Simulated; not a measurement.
# Cr: one candidate structure, part 2 of 3

Aim: relax Cr from this start, alpha-boron type (R-3m, No. 166), and see where it ends.

DFT PBE, scalar-relativistic, plane waves, PAW. Earlier steps stand in the parts before.

### Step 4. Coarse relaxation

The input, input.yaml:

```yaml
crystal:
  lattice:
    - [2.4418811895, 1.4098207621, 8.0352983281]
    - [-2.4418811895, 1.4098207621, 8.0352983281]
    - [0.0, -2.8196415242, 8.0352983281]
  atoms:
    - { symbol: Cr, position: [0.0445036241, 0.5504060637, 0.0445036241] }
    - { symbol: Cr, position: [0.0445036241, 0.0445036241, 0.5504060637] }
    - { symbol: Cr, position: [0.5504060637, 0.0445036241, 0.0445036241] }
    - { symbol: Cr, position: [0.9554963759, 0.4495939363, 0.9554963759] }
    - { symbol: Cr, position: [0.4495939363, 0.9554963759, 0.9554963759] }
    - { symbol: Cr, position: [0.9554963759, 0.9554963759, 0.4495939363] }
    - { symbol: Cr, position: [0.2098880131, 0.701290724, 0.2098880131] }
    - { symbol: Cr, position: [0.2098880131, 0.2098880131, 0.701290724] }
    - { symbol: Cr, position: [0.701290724, 0.2098880131, 0.2098880131] }
    - { symbol: Cr, position: [0.7901119869, 0.298709276, 0.7901119869] }
    - { symbol: Cr, position: [0.298709276, 0.7901119869, 0.7901119869] }
    - { symbol: Cr, position: [0.7901119869, 0.7901119869, 0.298709276] }
basis:
  ecutwfc: 420
kpoints:
  mp_grid: { grid: [6, 6, 6] }
hamiltonian:
  xc: pbe
scf:
  occupations: { method: gaussian, width: 0.1 }
  lower_state_search: "off"
output:
  forces: true
  stress: true
  eigenvalues: true
relax:
  adjacent_minimum: "off"
  f_tol: 0.04
  max_steps: 70
  cell: { stress_tol: 0.4 }
```

What it wrote:

```text
Warning: RAYON_NUM_THREADS=4 ignored (pool sized by the plan → 4); use --threads N
basis.fft_grid_basis auto: the FFT boxes are laid along the combinations [[1, 0, -1], [0, 1, -1], [0, 0, 1]] of the cell's own vectors, 4.884, 4.884 and 8.516 Å long. The dense box has 36×36×60 points. Along the cell's own vectors, as sized, it would have 60×60×60, 2.78 times as many. Of the 12 symmetry operations that the crystal satisfies within crystal.symmetry.tolerance (time reversal apart; of a slab, those that keep its plane) the dense box along the cell's own vectors carries 12, and the one as laid loses 8 of those. basis.fft_grid_basis: typed keeps the cell's own vectors: state it where this run's energies or levels are differenced outside the engine with another run's, or held beside a run that keeps those vectors.
Engine: dft, x86_64-unknown-linux-gnu
Pseudopotentials: kind: paw
Pseudopotential: Cr, paw, valence charge 14, recommended cutoff 420 eV (normal), Cr.paw
Functional definition: PBE
  parameter kappa = 0.804
  parameter beta = 0.06672455060314922
  exchange = pbe_x(kappa = kappa, mu = beta*pi^2/3)
  correlation = pbe_c(beta = beta)
Crystal: 12 atoms, lattice volume = 165.975 Å³
Basis set: ecut = 420 eV, 3273 PW (Γ), FFT grids on a1−a3, a2−a3, a3, exchange–correlation on 72×72×120 points (8 copies of the dense FFT grid, shifted against one another)
Bands: 101, of which v1, the nominal top of the filled ones, is band 84 counted from 1 (83 counted from 0)
Symmetry: 12 space group operations
Space group: R-3m (ITA 166), of the structure as read, at distance tolerance 5.5e-5 Å
k-points: 32 of 216
Non-local potential: Cr, projectors of the file, l = 0: 3, l = 1: 2, l = 2: 3, l = 3: 1
PAW form: soft (Blöchl's): semilocal exchange-correlation on the pseudo side does not see the compensation charge
PAW one-centre angular grid: Cr, 590 points (default); XC on 64 Gauss nodes
Initial density: superposition of atomic densities (neutral atoms: chi_scale 0, normalization atom), corrected by the library's trained network
Initial wavefunctions: pseudopotential atomic-orbital guess
Functional: x = pbe(κ = 0.804, μ = 0.2195149727645171), c = pbe(β = 0.06672455060314922)
SCF iter   1: F=—  HF=-40520.382780 eV  |F-HF|=—  |Δ(HF+E_count)|=         —  Δρ=1.84e-2  dr2=1.71e0  ethr=1.77e-3  ⟨swp⟩=5.4  Hψ=11018  notcnv=0
preconditioner: auto → LDOS  [metal: Δε(μ)=0.013 eV  Ē_g=3.001 eV  σ=0.100 eV  W_gap=0.07  n_scr=60 (ndim 8)  ℏωp=24.5 eV  f_vac=0.014  D(μ)=14.66/eV (n_scr^D=178)  β→1.0]
SCF iter   2: F=—  HF=-40520.375298 eV  |F-HF|=—  |Δ(HF+E_count)|=   7.48e-3  Δρ=9.74e-3  dr2=2.74e-1  ethr=1.02e-3  ⟨swp⟩=2.0  Hψ=4961  notcnv=0  defer=217
SCF iter   3: F=—  HF=-40520.337034 eV  |F-HF|=—  |Δ(HF+E_count)|=   3.83e-2  Δρ=2.35e-3  dr2=1.15e-2  ethr=1.63e-4  ⟨swp⟩=2.1  Hψ=4581  notcnv=0  defer=217
SCF iter   4: F=—  HF=-40520.334052 eV  |F-HF|=—  |Δ(HF+E_count)|=   2.98e-3  Δρ=3.39e-4  dr2=1.79e-4  ethr=6.82e-6  ⟨swp⟩=2.0  Hψ=4494  notcnv=0  defer=207
SCF iter   5: F=—  HF=-40520.334118 eV  |F-HF|=—  |Δ(HF+E_count)|=   6.61e-5  Δρ=1.08e-4  dr2=1.68e-5  ethr=1.06e-7  ⟨swp⟩=2.1  Hψ=4299  notcnv=0  defer=207
SCF iter   6: F=—  HF=-40520.334051 eV  |F-HF|=—  |Δ(HF+E_count)|=   6.76e-5  Δρ=5.25e-5  dr2=5.37e-6  ethr=1.00e-8  ⟨swp⟩=2.5  Hψ=5879  notcnv=0  defer=47
SCF iter   7: F=—  HF=-40520.334051 eV  |F-HF|=—  |Δ(HF+E_count)|=   4.58e-8  Δρ=1.63e-5  dr2=7.17e-7  ethr=3.20e-9  ⟨swp⟩=2.0  Hψ=4131  notcnv=0  defer=47
SCF iter   8: F=-40520.334051 eV  HF=-40520.334051 eV  |F-HF|=9.34e-9  |Δ(HF+E_count)|=   4.50e-8  Δρ=3.56e-6  dr2=2.80e-8  ethr=5.95e-11  ⟨swp⟩=10.1  Hψ=11756  notcnv=0
SCF 1 converged in 8 iterations: F = -40520.334051 eV  dr2 = 2.80e-8
relax step   1: F+E_penalty+E_count = -40520.33405091 eV  Δ(F+E_penalty+E_count) = +0.000e0 eV  max|allowed force component| = 8.986e-2 eV/Å  Δτ_max = 0.0000 Å  P = +0.379 GPa  Ω = 165.975 Å³  (8 SCF iters, dr2 threshold 1.00e-7 eV, accepted)
Crystal: 12 atoms, lattice volume = 166.268 Å³
Basis set: ecut = 420 eV, 3261 PW (Γ), FFT grids on a1−a3, a2−a3, a3, exchange–correlation on 72×72×120 points (8 copies of the dense FFT grid, shifted against one another)
Initial density: handed on by an earlier stage of this run
Initial wavefunctions: those handed on with the density
iter 1 solved again at ethr=5.75e-6 eV; its pass at ethr=3.10e-3 eV (dr2=9.65e-3 eV) is discarded
SCF iter   1: F=—  HF=-40520.344517 eV  |F-HF|=—  |Δ(HF+E_count)|=         —  Δρ=1.63e-3  dr2=9.93e-3  ethr=5.75e-6  ⟨swp⟩=2.1  Hψ=13401  notcnv=0
preconditioner: auto → LDOS  [metal: Δε(μ)=0.021 eV  Ē_g=2.978 eV  σ=0.100 eV  W_gap=0.12  n_scr=60 (ndim 8)  ℏωp=24.4 eV  f_vac=0.013  D(μ)=14.25/eV (n_scr^D=154)  β→1.0]
SCF iter   2: F=—  HF=-40520.344282 eV  |F-HF|=—  |Δ(HF+E_count)|=   2.34e-4  Δρ=7.08e-4  dr2=8.02e-4  ethr=5.75e-6  ⟨swp⟩=2.2  Hψ=4257  notcnv=0
SCF iter   3: F=—  HF=-40520.344145 eV  |F-HF|=—  |Δ(HF+E_count)|=   1.38e-4  Δρ=3.75e-4  dr2=2.24e-4  ethr=4.77e-7  ⟨swp⟩=2.0  Hψ=5285  notcnv=0
SCF iter   4: F=—  HF=-40520.344091 eV  |F-HF|=—  |Δ(HF+E_count)|=   5.36e-5  Δρ=4.89e-5  dr2=6.76e-6  ethr=1.34e-7  ⟨swp⟩=2.0  Hψ=4376  notcnv=0
SCF iter   5: F=-40520.344090 eV  HF=-40520.344090 eV  |F-HF|=3.16e-7  |Δ(HF+E_count)|=   1.05e-6  Δρ=1.70e-5  dr2=5.06e-7  ethr=7.14e-10  ⟨swp⟩=7.0  Hψ=12477  notcnv=0
SCF 2 converged in 5 iterations: F = -40520.344090 eV  dr2 = 5.06e-7
relax step   2: F+E_penalty+E_count = -40520.34408967 eV  Δ(F+E_penalty+E_count) = -1.004e-2 eV  max|allowed force component| = 7.484e-2 eV/Å  Δτ_max = 0.0040 Å  P = +0.095 GPa  Ω = 166.268 Å³  energy of the carried Pulay correction = -1.161e-4 eV  (5 SCF iters, dr2 threshold 1.20e-6 eV, accepted)
Crystal: 12 atoms, lattice volume = 165.591 Å³
iter 1 solved again at ethr=6.96e-5 eV; its pass at ethr=3.10e-3 eV (dr2=1.17e-1 eV) is discarded
SCF iter   1: F=—  HF=-40520.364497 eV  |F-HF|=—  |Δ(HF+E_count)|=         —  Δρ=6.07e-3  dr2=1.17e-1  ethr=6.96e-5  ⟨swp⟩=1.2  Hψ=17256  notcnv=0
preconditioner: auto → LDOS  [metal: Δε(μ)=0.016 eV  Ē_g=2.990 eV  σ=0.100 eV  W_gap=0.09  n_scr=60 (ndim 8)  ℏωp=24.5 eV  f_vac=0.014  D(μ)=13.84/eV (n_scr^D=140)  β→1.0]
SCF iter   2: F=—  HF=-40520.361617 eV  |F-HF|=—  |Δ(HF+E_count)|=   2.88e-3  Δρ=2.80e-3  dr2=1.28e-2  ethr=6.96e-5  ⟨swp⟩=2.0  Hψ=4276  notcnv=0
SCF iter   3: F=—  HF=-40520.359412 eV  |F-HF|=—  |Δ(HF+E_count)|=   2.21e-3  Δρ=1.21e-3  dr2=2.24e-3  ethr=7.62e-6  ⟨swp⟩=2.3  Hψ=5309  notcnv=0
SCF iter   4: F=—  HF=-40520.358935 eV  |F-HF|=—  |Δ(HF+E_count)|=   4.77e-4  Δρ=2.16e-4  dr2=1.12e-4  ethr=1.33e-6  ⟨swp⟩=2.0  Hψ=4376  notcnv=0
SCF iter   5: F=—  HF=-40520.358885 eV  |F-HF|=—  |Δ(HF+E_count)|=   5.00e-5  Δρ=7.39e-5  dr2=8.72e-6  ethr=6.65e-8  ⟨swp⟩=1.8  Hψ=3756  notcnv=0
SCF iter   6: F=-40520.358885 eV  HF=-40520.358886 eV  |F-HF|=7.79e-7  |Δ(HF+E_count)|=   1.03e-6  Δρ=2.07e-5  dr2=9.60e-7  ethr=7.14e-10  ⟨swp⟩=8.8  Hψ=12918  notcnv=0
SCF 3 converged in 6 iterations: F = -40520.358885 eV  dr2 = 9.60e-7
relax step   3: F+E_penalty+E_count = -40520.35888508 eV  Δ(F+E_penalty+E_count) = -1.480e-2 eV  max|allowed force component| = 5.200e-2 eV/Å  Δτ_max = 0.0166 Å  P = +0.909 GPa  Ω = 165.591 Å³  energy of the carried Pulay correction = +1.521e-4 eV  (6 SCF iters, dr2 threshold 1.20e-6 eV, accepted)
[... 10 lines left out ...]
relax step   4: F+E_penalty+E_count = -40520.35976961 eV  Δ(F+E_penalty+E_count) = -8.845e-4 eV  max|allowed force component| = 2.941e-2 eV/Å  Δτ_max = 0.0031 Å  P = -0.683 GPa  Ω = 167.053 Å³  energy of the carried Pulay correction = -4.253e-4 eV  (5 SCF iters, dr2 threshold 1.20e-6 eV, accepted)
[... 9 lines left out ...]
relax step   5: F+E_penalty+E_count = -40520.36155476 eV  Δ(F+E_penalty+E_count) = -1.785e-3 eV  max|allowed force component| = 1.449e-2 eV/Å  Δτ_max = 0.0026 Å  P = -0.003 GPa  Ω = 166.407 Å³  energy of the carried Pulay correction = -1.710e-4 eV  (5 SCF iters, dr2 threshold 1.17e-6 eV, accepted)
Initial wavefunctions: pseudopotential atomic-orbital guess (no wavefunctions were taken with the density)
iter 1 solved again at ethr=2.31e-7 eV; its pass at ethr=3.10e-3 eV (dr2=3.88e-4 eV) is discarded
SCF iter   1: F=—  HF=-40520.361330 eV  |F-HF|=—  |Δ(HF+E_count)|=         —  Δρ=2.69e-4  dr2=2.71e-6  ethr=2.31e-7  ⟨swp⟩=4.5  Hψ=20251  notcnv=0
preconditioner: auto → LDOS  [metal: Δε(μ)=0.014 eV  Ē_g=2.970 eV  σ=0.100 eV  W_gap=0.08  n_scr=60 (ndim 8)  ℏωp=24.4 eV  f_vac=0.014  D(μ)=14.07/eV (n_scr^D=152)  β→1.0]
SCF iter   2: F=—  HF=-40520.361884 eV  |F-HF|=—  |Δ(HF+E_count)|=   5.54e-4  Δρ=1.68e-5  dr2=4.51e-7  ethr=1.62e-9  ⟨swp⟩=2.3  Hψ=4622  notcnv=0
SCF iter   3: F=—  HF=-40520.361884 eV  |F-HF|=—  |Δ(HF+E_count)|=   2.50e-9  Δρ=1.79e-5  dr2=4.94e-7  ethr=2.68e-10  ⟨swp⟩=2.0  Hψ=5901  notcnv=0
SCF iter   4: F=—  HF=-40520.361884 eV  |F-HF|=—  |Δ(HF+E_count)|=   7.66e-8  Δρ=2.96e-6  dr2=1.31e-8  ethr=2.68e-10  ⟨swp⟩=2.0  Hψ=4326  notcnv=0
SCF iter   5: F=-40520.361884 eV  HF=-40520.361884 eV  |F-HF|=1.38e-10  |Δ(HF+E_count)|=   2.37e-9  Δρ=3.53e-7  dr2=2.55e-10  ethr=4.57e-12  ⟨swp⟩=6.3  Hψ=10789  notcnv=0
SCF 6 converged in 5 iterations: F = -40520.361884 eV  dr2 = 2.55e-10
relax step   6: F+E_penalty+E_count = -40520.36188400 eV  Δ(F+E_penalty+E_count) = -3.292e-4 eV  max|allowed force component| = 1.459e-2 eV/Å  Δτ_max = 0.0000 Å  P = +0.000 GPa  Ω = 166.407 Å³  stress off target by 2.58e-2 GPa  SCF on the basis re-selected at this cell (its energy is not comparable with the rows above)  (5 SCF iters)
basis re-selected at this cell: Δ(F+E_penalty+E_count) = -3.292e-4 eV, ΔP = +0.004 GPa vs the last step (what re-selecting the basis moved, of the pressure what is left beyond the Pulay correction that the steps carried, after the strain that the cell walked since its last selection, with what the two solves' SCF thresholds leave and, on support functions, any second-order correction that the steps lacked; it is no measure of the basis error at this ecutwfc). This SCF's stress stands 2.58e-2 GPa from its target on what of the cell is left free (relax.cell.stress_tol is 4.00e-1 GPa) and its largest allowed force component is 1.46e-2 eV/Å (relax.f_tol is 4.00e-2 eV/Å): within both
SCF converged after 5 iterations
Free energy (F): -40520.361884 eV
Harris-Foulkes:  -40520.361884 eV  (|F-HF|=1.38e-10)
Internal energy: -40520.291557 eV  (E = F + TS)
E sigma→0 (E₀):  -40520.326721 eV
Entropy (-TS):   -0.070327 eV (-5.861 meV/atom)
Fermi energy:    15.497253 eV
--- Per-component energies (eV) ---
  E_band       = -2346.853505
  E_kinetic    = 4128.144822
  E_local      = -18294.443106  (includes V_loc(G=0)·N_el)
  E_nonlocal   = 972.029254
  E_hartree    = 7944.741262
  E_xc         = -1671.130252
  E_vxc        = -2131.488661  (∫ρ·V_xc dr)
  E_paw        = -14360.454532  (= ΣΔE_a)
  E_vpaw       = -2910.582249  (= ΣTr[D̂ρ^β])
  E_aug_tail   = 0.004652  (compensation charges beyond the density's cutoff)
  E_ewald      = -19239.183658
  E_smearing   = -0.070327  (= −TS)
  E_closure    = -0.000000  (closes the sum)
  Σ components = -40520.361884   (vs F -40520.361884, Δ=0.00e0)
--- Forces (eV/Å), atoms counted from 1 ---
  atom   1  Cr    -0.00542854     0.00313417    -0.00224663
  atom   2  Cr    -0.00000000    -0.00626834    -0.00224663
  atom   3  Cr     0.00542854     0.00313417    -0.00224663
  atom   4  Cr     0.00542854    -0.00313417     0.00224663
  atom   5  Cr    -0.00542854    -0.00313417     0.00224663
  atom   6  Cr     0.00000000     0.00626834     0.00224663
  atom   7  Cr     0.01263408    -0.00729429     0.00726400
  atom   8  Cr    -0.00000000     0.01458858     0.00726400
  atom   9  Cr    -0.01263408    -0.00729429     0.00726400
  atom  10  Cr    -0.01263408     0.00729429    -0.00726400
  atom  11  Cr     0.01263408     0.00729429    -0.00726400
  atom  12  Cr     0.00000000    -0.01458858    -0.00726400
  max |Σ_I F_I| component: 1.85e-17 eV/Å
--- Stress (GPa, compression-positive) ---
       -0.012298      -0.000000       0.000000
       -0.000000      -0.012298       0.000000
        0.000000       0.000000       0.025823
  P = ⅓ Tr σ = 0.0004 GPa (0.004 kbar)
--- Band table (eV; the first three rows and the last of 32) ---
  k-point 0: bands = ["-56.1688", "-56.0324", "-56.0294", "-55.9920", "-55.9920", "-55.9172", "-55.9172", "-55.8959", "-55.8357", "-55.8357", "-55.8312", "-55.8312", "-28.0547", "-27.9873", "-27.9106", "-27.8833", "-27.8833", "-27.7868", "-27.7716", "-27.7283", "-27.7283", "-27.5730", "-27.5730", "-27.5399", "-27.5399", "-27.4634", "-27.4634", "-27.3519", "-27.2911", "-27.2578", "-27.2578", "-27.2525", "-27.1495", "-27.0839", "-27.0553", "-27.0553", "-27.0139", "-27.0139", "-26.9828", "-26.9828", "-26.9747", "-26.9747", "-26.9439", "-26.9291", "-26.9291", "-26.8187", "-26.8187", "-26.7884", "8.5594", "10.6010", "10.7346", "11.1400", "11.4672", "11.6597", "12.3739", "12.4647", "12.4647", "12.4823", "12.4823", "12.6184", "12.6184", "12.6436", "12.8121", "12.8160", "13.3040", "13.3040", "13.5599", "13.5599", "13.6304", "13.6531", "13.6531", "14.1767", "14.1767", "14.1858", "14.2792", "14.2792", "14.3184", "14.5662", "14.7766", "14.7766", "15.9091", "15.9091", "16.1049", "16.1560", "16.1560", "16.4402", "16.4402", "16.4898", "16.5529", "16.5529", "16.6650", "16.6650", "16.6957", "16.7224", "16.8532", "16.8532", "17.1287", "17.1287", "17.1983", "17.1983", "17.5765"]
  k-point 1: bands = ["-56.1581", "-56.0342", "-56.0149", "-55.9980", "-55.9921", "-55.9278", "-55.9175", "-55.8957", "-55.8466", "-55.8354", "-55.8311", "-55.8279", "-28.0289", "-27.9460", "-27.8905", "-27.8693", "-27.8647", "-27.7549", "-27.7371", "-27.7245", "-27.6997", "-27.5858", "-27.5556", "-27.5357", "-27.5037", "-27.4675", "-27.4672", "-27.3660", "-27.2924", "-27.2712", "-27.2577", "-27.2335", "-27.1610", "-27.1205", "-27.1031", "-27.0650", "-27.0478", "-27.0352", "-27.0082", "-27.0071", "-27.0030", "-26.9882", "-26.9599", "-26.9418", "-26.9212", "-26.8259", "-26.8077", "-26.7840", "8.8265", "10.7042", "10.9799", "11.3431", "11.6210", "11.7764", "12.3863", "12.4297", "12.5240", "12.5527", "12.6451", "12.6709", "12.7510", "12.7777", "12.8522", "13.0146", "13.3163", "13.4126", "13.4402", "13.5878", "13.6138", "13.6829", "13.8091", "14.0893", "14.1247", "14.1841", "14.2926", "14.3350", "14.3661", "14.4178", "14.8117", "14.9589", "15.5407", "15.7338", "15.8149", "15.9644", "16.0578", "16.0969", "16.1370", "16.2203", "16.3441", "16.4704", "16.4930", "16.5053", "16.5827", "16.7702", "16.7930", "16.8843", "16.9196", "16.9765", "17.0896", "17.1734", "17.4477"]
  k-point 2: bands = ["-56.1299", "-56.0341", "-56.0192", "-55.9922", "-55.9761", "-55.9565", "-55.9182", "-55.8954", "-55.8656", "-55.8348", "-55.8309", "-55.8277", "-27.9749", "-27.8929", "-27.8497", "-27.8388", "-27.7700", "-27.7023", "-27.6973", "-27.6763", "-27.6278", "-27.5613", "-27.5171", "-27.5094", "-27.4707", "-27.4632", "-27.4196", "-27.3851", "-27.3158", "-27.2984", "-27.2813", "-27.2662", "-27.2064", "-27.2051", "-27.1731", "-27.1630", "-27.1362", "-27.0941", "-27.0657", "-27.0310", "-27.0110", "-27.0050", "-26.9671", "-26.9654", "-26.9096", "-26.8517", "-26.7933", "-26.7731", "9.5679", "11.0910", "11.4039", "11.7221", "11.8427", "12.0723", "12.2478", "12.4664", "12.6404", "12.8125", "12.8199", "12.9871", "13.0012", "13.0086", "13.1524", "13.2029", "13.3242", "13.4735", "13.5609", "13.6093", "13.7243", "13.8127", "13.9237", "13.9825", "14.1653", "14.2119", "14.2368", "14.2865", "14.4057", "14.5108", "14.6783", "14.7974", "14.9302", "15.3814", "15.3826", "15.4283", "15.6545", "15.6809", "15.7446", "15.7832", "16.0849", "16.1521", "16.2446", "16.3119", "16.3375", "16.3631", "16.4958", "16.5534", "16.6350", "16.7997", "16.8260", "16.9138", "17.0066"]
  k-point 31: bands = ["-56.1448", "-56.1095", "-55.9961", "-55.9961", "-55.9440", "-55.9282", "-55.8918", "-55.8918", "-55.8763", "-55.8763", "-55.8119", "-55.8119", "-28.0425", "-28.0015", "-27.9022", "-27.8178", "-27.8178", "-27.7917", "-27.7072", "-27.7072", "-27.6777", "-27.6777", "-27.6633", "-27.6192", "-27.6192", "-27.6182", "-27.4435", "-27.4435", "-27.2687", "-27.2093", "-27.1192", "-27.1192", "-27.0824", "-27.0824", "-27.0196", "-26.9907", "-26.9907", "-26.9838", "-26.9786", "-26.9786", "-26.9777", "-26.9777", "-26.9707", "-26.9516", "-26.9516", "-26.9009", "-26.8547", "-26.8547", "9.1087", "9.3095", "11.1789", "11.4558", "11.4764", "11.8008", "12.0933", "12.2971", "12.5206", "12.6147", "12.6147", "12.7146", "12.7146", "12.8317", "12.8317", "12.8859", "12.8859", "13.0733", "13.0991", "13.0991", "13.2791", "13.2791", "13.9991", "14.0868", "14.0868", "14.5946", "14.8311", "14.8311", "14.9033", "15.1804", "15.3011", "15.6359", "15.6359", "15.8811", "15.8811", "15.8895", "16.0239", "16.0239", "16.2434", "16.2434", "16.4775", "16.6185", "16.6185", "16.7101", "16.7101", "16.9512", "16.9512", "16.9879", "17.1607", "17.1607", "17.2105", "17.2105", "17.4252"]
--- Relaxed structure (5 steps of the walk, 5 accepted, 1 SCFs on fresh bases) ---
  F+E_penalty+E_count = -40520.36188400 eV   max|allowed force component| = 1.459e-2 eV/Å   (the final SCF, on the basis selected at the relaxed cell)
  cell:  # Å, volume = 166.4074 Å³
    - [2.467181656864468, 1.4244279937304076, 7.891865112138981]
    - [-2.467181656864468, 1.4244279937304076, 7.891865112138981]
    - [-1.5367184542745175e-32, -2.848855987460816, 7.891865112138981]
  atoms:
    - { symbol: Cr, position: [0.04515986438675082, 0.5495805342734563, 0.045159864386750764] }
    - { symbol: Cr, position: [0.04515986438675068, 0.04515986438675068, 0.5495805342734563] }
    - { symbol: Cr, position: [0.5495805342734563, 0.04515986438675082, 0.045159864386750764] }
    - { symbol: Cr, position: [0.9548401356132492, 0.45041946572654357, 0.9548401356132494] }
    - { symbol: Cr, position: [0.45041946572654357, 0.9548401356132492, 0.9548401356132494] }
    - { symbol: Cr, position: [0.9548401356132492, 0.9548401356132492, 0.4504194657265437] }
    - { symbol: Cr, position: [0.21128664148204396, 0.697313168905641, 0.21128664148204407] }
    - { symbol: Cr, position: [0.21128664148204399, 0.21128664148204399, 0.6973131689056411] }
    - { symbol: Cr, position: [0.697313168905641, 0.21128664148204396, 0.21128664148204407] }
    - { symbol: Cr, position: [0.788713358517956, 0.30268683109435895, 0.788713358517956] }
    - { symbol: Cr, position: [0.30268683109435895, 0.788713358517956, 0.788713358517956] }
    - { symbol: Cr, position: [0.788713358517956, 0.788713358517956, 0.3026868310943591] }
```

Wall time 37 s (4 threads of an x86-64 CPU, shared host); peak memory 0.99 GiB.

The steps of the relaxation:

```csv
step,energy from step 1 (eV/cell),largest force component (eV/Å),pressure (GPa),volume (Å³)
1,0.0000,0.0899,0.38,165.97
2,-0.0100,0.0748,0.10,166.27
3,-0.0248,0.0520,0.91,165.59
4,-0.0257,0.0294,-0.68,167.05
5,-0.0275,0.0145,0.00,166.41
6,-0.0278,0.0146,0.00,166.41
```

Step 1 is the start. Step 6 repeats the geometry before it on a plane-wave basis chosen anew for that cell, so its energy need not be comparable with the rows above.

Lengths and angles in the start's conventional setting:

|  | before | after | change |
| --- | --- | --- | --- |
| a (Å) | 4.884 | 4.934 | +1.0 % |
| b (Å) | 4.884 | 4.934 | +1.0 % |
| c (Å) | 24.106 | 23.676 | -1.8 % |
| volume (Å³/atom) | 13.83 | 13.87 | +0.3 % |
| shortest distance (Å) | 2.241 | 2.208 | -1.4 % |
| space group (0.01 Å) | R-3m | R-3m | same |

The run keeps the 12 symmetry operations of the start, so it could not have lowered the symmetry.

(Continued in part 3 of 3.)
